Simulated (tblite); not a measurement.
**IPEA1-xTB run of C2H4GaNO (SMILES O[C]1([GaH2])C=N1)**

Aim: the electrostatic solvation energy at fixed shape (ddPCM, ε = 4.81) of C2H4GaNO at IPEA1-xTB, from 2 runs. 

The calculation is run with tblite 0.8.0.

2 further runs of the same task are left out: 2 set aside as unsound or not needed.

## (1) The structure to begin with

C2H4GaNO: 9 atoms, total charge 0, spin state singlet. SMILES: `O[C]1([GaH2])C=N1`. The shape comes from GFN2-xTB, which is rough for such elements, and wasn't checked as a minimum. This is one conformer, not always the lowest.

Bond lengths: O1–C2 1.503 Å, C2–Ga3 1.981 Å, C2–C4 1.441 Å, C2–N5 1.488 Å, C4–N5 1.260 Å, O1–H6 0.968 Å, Ga3–H7 1.546 Å, Ga3–H8 1.552 Å, C4–H9 1.065 Å. Some angles: O1–C2–Ga3 71.2°, O1–C2–C4 115.9°, O1–C2–N5 113.3°, Ga3–C2–C4 161.6°, Ga3–C2–N5 144.3°, C4–C2–N5 50.9°, C2–C4–N5 66.5°, C2–N5–C4 62.6°, C2–O1–H6 112.5°, C2–Ga3–H7 119.1°.

## (2) A calculation of the kind “dissociation” at IPEA1-xTB

start.xyz

```xyz
9

O      0.082400     0.089700     1.103930
C     -0.300220     0.075380    -0.349960
Ga     1.667880    -0.103010    -0.206780
C     -1.682200    -0.216490    -0.634510
N     -1.408400     1.012490    -0.676980
H     -0.631240     0.414160     1.671470
H      2.537190     1.174230    -0.157950
H      2.225470    -1.541360    -0.035400
H     -2.490880    -0.905100    -0.713820
```

xtb_job.py

```python
# IPEA1-xTB bond snapping energies
import json
import numpy as np
from tblite.interface import Calculator
from tblite.interface import symbols_to_numbers

symbols = list(map(str, np.loadtxt("start.xyz", skiprows=2, usecols=0, dtype=str, ndmin=1)))
numbers = np.array(symbols_to_numbers(symbols))
positions = np.loadtxt("start.xyz", skiprows=2, usecols=(1, 2, 3), ndmin=2) / 0.5291772

def run(atoms, charge, uhf):
    xtb = Calculator("IPEA1-xTB", numbers[atoms], positions[atoms], charge=charge, uhf=uhf)
    xtb.set("verbosity", 0)
    xtb.add("spin-polarization", 1.0)
    return xtb.singlepoint()

wfn = run(list(range(len(numbers))), 0, 0)
a, b = [0, 1, 2, 3, 4, 5, 7, 8], [6]  # atoms on either side of the bond
channels = [[0, 1, 0, 1], [1, 0, -1, 0]]  # charge and unpaired electrons of a, then of b
print(f"whole molecule: E = {wfn.get('energy'):.8f} Eh")
print("fragment a:", " ".join(symbols[i] for i in a), "  fragment b:", " ".join(symbols[i] for i in b))
de = []
for qa, na, qb, nb in channels:
    ea, eb = run(a, qa, na).get("energy"), run(b, qb, nb).get("energy")
    de.append(float(ea + eb - wfn.get("energy")))
    print(f"a({qa:+d}, {na}) + b({qb:+d}, {nb}): E(a) = {ea:.6f}, E(b) = {eb:.6f} Eh, snapping energy {de[-1] * 2625.4996:.3f} kJ/mol")
out = {k: np.asarray(wfn.get(k)).tolist() for k in ("energy", "gradient", "charges", "dipole", "orbital-energies", "orbital-occupations")}
out.update(symbols=symbols, positions=(positions * 0.529177210903).tolist(), snap=de)
json.dump(out, open("results.json", "w"))
```

Run with:

```bash
$ python xtb_job.py
```

The program printed:

```text
whole molecule: E = -16.96477099 Eh
fragment a: O C Ga C N H H H   fragment b: H
a(+0, 1) + b(+0, 1): E(a) = -16.311417, E(b) = -0.422487 Eh, snapping energy 606.142 kJ/mol
a(+1, 0) + b(-1, 0): E(a) = -15.866400, E(b) = -0.620929 Eh, snapping energy 1253.523 kJ/mol
```

Run time: 1.2 s. Hardware: 1 thread of Intel Xeon at 2.50GHz (Skylake/Cascade Lake), shared host; peak memory 0.069 GiB.

## (3) A calculation of the kind “dissociation” at IPEA1-xTB (ddPCM ε = 4.81)

job.py

```python
import json
import numpy as np
from tblite.interface import Calculator

symbols = ["O", "C", "Ga", "C", "N", "H", "H", "H", "H"]
numbers = np.array([8, 6, 31, 6, 7, 1, 1, 1, 1])
positions = np.array([
    [0.082400, 0.089700, 1.103930],
    [-0.300220, 0.075380, -0.349960],
    [1.667880, -0.103010, -0.206780],
    [-1.682200, -0.216490, -0.634510],
    [-1.408400, 1.012490, -0.676980],
    [-0.631240, 0.414160, 1.671470],
    [2.537190, 1.174230, -0.157950],
    [2.225470, -1.541360, -0.035400],
    [-2.490880, -0.905100, -0.713820],
]) / 0.529177210903  # angstrom to bohr

def run(atoms, charge, uhf):
    xtb = Calculator("IPEA1-xTB", numbers[atoms], positions[atoms], charge=charge, uhf=uhf)
    xtb.set("verbosity", 0)
    xtb.add("spin-polarization", 1.0)
    xtb.add("ddX-solvation", 4.81, "pcm")
    return xtb.singlepoint()

result = run(list(range(len(numbers))), 0, 0)
a, b = [0, 1, 2, 3, 4, 5, 6, 7], [8]  # atoms on either side of the bond
channels = [[0, 1, 0, 1], [1, 0, -1, 0]]  # charge and unpaired electrons of a, then of b
print(f"whole molecule: E = {result.get('energy'):.8f} Eh")
print("fragment a:", " ".join(symbols[i] for i in a), "  fragment b:", " ".join(symbols[i] for i in b))
de = []
for qa, na, qb, nb in channels:
    ea, eb = run(a, qa, na).get("energy"), run(b, qb, nb).get("energy")
    de.append(float(ea + eb - result.get("energy")))
    print(f"a({qa:+d}, {na}) + b({qb:+d}, {nb}): E(a) = {ea:.6f}, E(b) = {eb:.6f} Eh, snapping energy {de[-1] * 2625.4996:.3f} kJ/mol")
out = {k: np.asarray(result.get(k)).tolist() for k in ("energy", "gradient", "charges", "dipole", "orbital-energies", "orbital-occupations")}
out.update(symbols=symbols, positions=(positions * 0.529177210903).tolist(), snap=de)
json.dump(out, open("results.json", "w"))
```

Run with:

```bash
$ python job.py
```

The program printed:

```text
whole molecule: E = -16.96808847 Eh
fragment a: O C Ga C N H H H   fragment b: H
a(+0, 1) + b(+0, 1): E(a) = -16.293261, E(b) = -0.422487 Eh, snapping energy 662.520 kJ/mol
a(+1, 0) + b(-1, 0): E(a) = -15.829595, E(b) = -0.782145 Eh, snapping energy 935.593 kJ/mol
```

Wall time 4.3 s (1 thread of Intel Xeon at 2.50GHz (Skylake/Cascade Lake), shared host); peak memory 0.068 GiB.

## (4) Outcome

At IPEA1-xTB:

| quantity | value |
| --- | --- |
| gas phase: total energy | -16.96477 Eh |
| gas phase: dipole moment | 3.26 D |
| gas phase: HOMO energy | -11.90 eV |
| gas phase: LUMO energy | -7.31 eV |
| gas phase: HOMO–LUMO gap | 4.59 eV |
| gas phase: largest force on an atom | 2.192 eV/Å |
| ddPCM, ε = 4.81: total energy | -16.96809 Eh |
| ddPCM, ε = 4.81: dipole moment | 3.54 D |
| ddPCM, ε = 4.81: HOMO energy | -11.88 eV |
| ddPCM, ε = 4.81: LUMO energy | -7.26 eV |
| ddPCM, ε = 4.81: HOMO–LUMO gap | 4.62 eV |
| ddPCM, ε = 4.81: largest force on an atom | 2.166 eV/Å |
| energy change from gas to solvent at fixed shape | -0.090 eV |

The solvent model (ddPCM, ε = 4.81) lowers the energy by 0.09 eV (−2.1 kcal/mol) at the same shape. It holds the electrostatic part alone, without cavity or dispersion terms. The largest force (ddPCM, ε = 4.81) is 2.17 eV/Å: the shape isn't a stationary point for this species at this level. The largest force (gas phase) is 2.19 eV/Å: the shape isn't a stationary point for this species at this level. Mulliken charges (ddPCM, ε = 4.81) run from -0.30 on O1 to +0.25 on H6.
